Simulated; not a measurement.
# CaTi4Cu3O12: the cost of one run

Program: an electronic-structure code. Level of theory: DFT PBE, scalar-relativistic, plane waves, PAW. These are calculated values, not measurements.

## (1) Starting point

Symmetry: Im-3, No. 204, cubic system. Conventional cell: a = 7.452 Å, b = 7.452 Å, c = 7.452 Å, α = 90.00°, β = 90.00°, γ = 90.00°. Around Ca (site symmetry m-3) lie 12 O at 2.61 Å. Around Ti (site symmetry -3) lie 6 O at 1.98 Å. Around Cu (site symmetry mmm) lie 4 O at 1.98 Å. O (site symmetry m) is surrounded by 1 Cu at 1.98 Å and 2 Ti at 1.98 Å and 1 Ca at 2.61 Å.

Structure file:

```cif
data_structure
_symmetry_space_group_name_H-M 'P 1'
_symmetry_Int_Tables_number 1
_cell_length_a 6.4538
_cell_length_b 6.4538
_cell_length_c 6.4538
_cell_angle_alpha 109.471
_cell_angle_beta 109.471
_cell_angle_gamma 109.471
_cell_volume 206.93
loop_
_atom_site_label
_atom_site_type_symbol
_atom_site_fract_x
_atom_site_fract_y
_atom_site_fract_z
_atom_site_occupancy
Ca1 Ca 0.00000 0.00000 0.00000 1
Ti1 Ti 0.50000 0.50000 0.50000 1
Ti2 Ti 0.00000 0.00000 0.50000 1
Ti3 Ti 0.50000 0.00000 0.00000 1
Ti4 Ti 0.00000 0.50000 0.00000 1
Cu1 Cu 0.00000 0.50000 0.50000 1
Cu2 Cu 0.50000 0.00000 0.50000 1
Cu3 Cu 0.50000 0.50000 0.00000 1
O1 O 0.17750 0.30258 0.48008 1
O2 O 0.82250 0.69742 0.51992 1
O3 O 0.82250 0.30258 0.12508 1
O4 O 0.17750 0.69742 0.87492 1
O5 O 0.48008 0.17750 0.30258 1
O6 O 0.51992 0.82250 0.69742 1
O7 O 0.12508 0.82250 0.30258 1
O8 O 0.87492 0.17750 0.69742 1
O9 O 0.30258 0.48008 0.17750 1
O10 O 0.69742 0.51992 0.82250 1
O11 O 0.30258 0.12508 0.82250 1
O12 O 0.69742 0.87492 0.17750 1
```

An earlier run at PBE left this cell at 10.347 Å³/atom and 0.01 GPa (6×6×6 mesh).

## (2) Ferrimagnetic, in the cell as typed

Contents of input.yaml:

```yaml
crystal:
  lattice:
    - [-3.7261113636, 3.7261113636, 3.7261113636]
    - [3.7261113636, -3.7261113636, 3.7261113636]
    - [3.7261113636, 3.7261113636, -3.7261113636]
  atoms:
    - { symbol: Ca, position: [0.0, 0.0, 0.0] }
    - { symbol: Ti, position: [0.5, 0.5, 0.5] }
    - { symbol: Ti, position: [0.0, 0.0, 0.5] }
    - { symbol: Ti, position: [0.5, 0.0, 0.0] }
    - { symbol: Ti, position: [0.0, 0.5, 0.0] }
    - { symbol: Cu, position: [0.0, 0.5, 0.5], spin: 1.0 }
    - { symbol: Cu, position: [0.5, 0.0, 0.5], spin: 1.0 }
    - { symbol: Cu, position: [0.5, 0.5, 0.0], spin: -1.0 }
    - { symbol: O, position: [0.1774962935, 0.3025800797, 0.4800763731] }
    - { symbol: O, position: [0.8225037065, 0.6974199203, 0.5199236269] }
    - { symbol: O, position: [0.8225037065, 0.3025800797, 0.1250837862] }
    - { symbol: O, position: [0.1774962935, 0.6974199203, 0.8749162138] }
    - { symbol: O, position: [0.4800763731, 0.1774962935, 0.3025800797] }
    - { symbol: O, position: [0.5199236269, 0.8225037065, 0.6974199203] }
    - { symbol: O, position: [0.1250837862, 0.8225037065, 0.3025800797] }
    - { symbol: O, position: [0.8749162138, 0.1774962935, 0.6974199203] }
    - { symbol: O, position: [0.3025800797, 0.4800763731, 0.1774962935] }
    - { symbol: O, position: [0.6974199203, 0.5199236269, 0.8225037065] }
    - { symbol: O, position: [0.3025800797, 0.1250837862, 0.8225037065] }
    - { symbol: O, position: [0.6974199203, 0.8749162138, 0.1774962935] }
basis:
  ecutwfc: 420
  ecutrho_ratio: 4
kpoints:
  mp_grid: { grid: [6, 6, 6] }
hamiltonian:
  xc: pbe
scf:
  occupations: { method: gaussian, width: 0.05 }
  lower_state_search: "off"
output:
  forces: true
  stress: true
  eigenvalues: true
  populations: true
magnetization:
  spin_polarized: true
```

Started as:

```bash
$ dft run input.yaml --threads 8 --pin off --max-ram 22528MiB --backend cpu --events-out ev --progress --plain --runs-dir out
```

Q: Estimate wall time and peak memory on 8 threads of AMD EPYC 7R43 (Zen 3), shared host.

About 35 s, with a peak of 2.3 GiB.
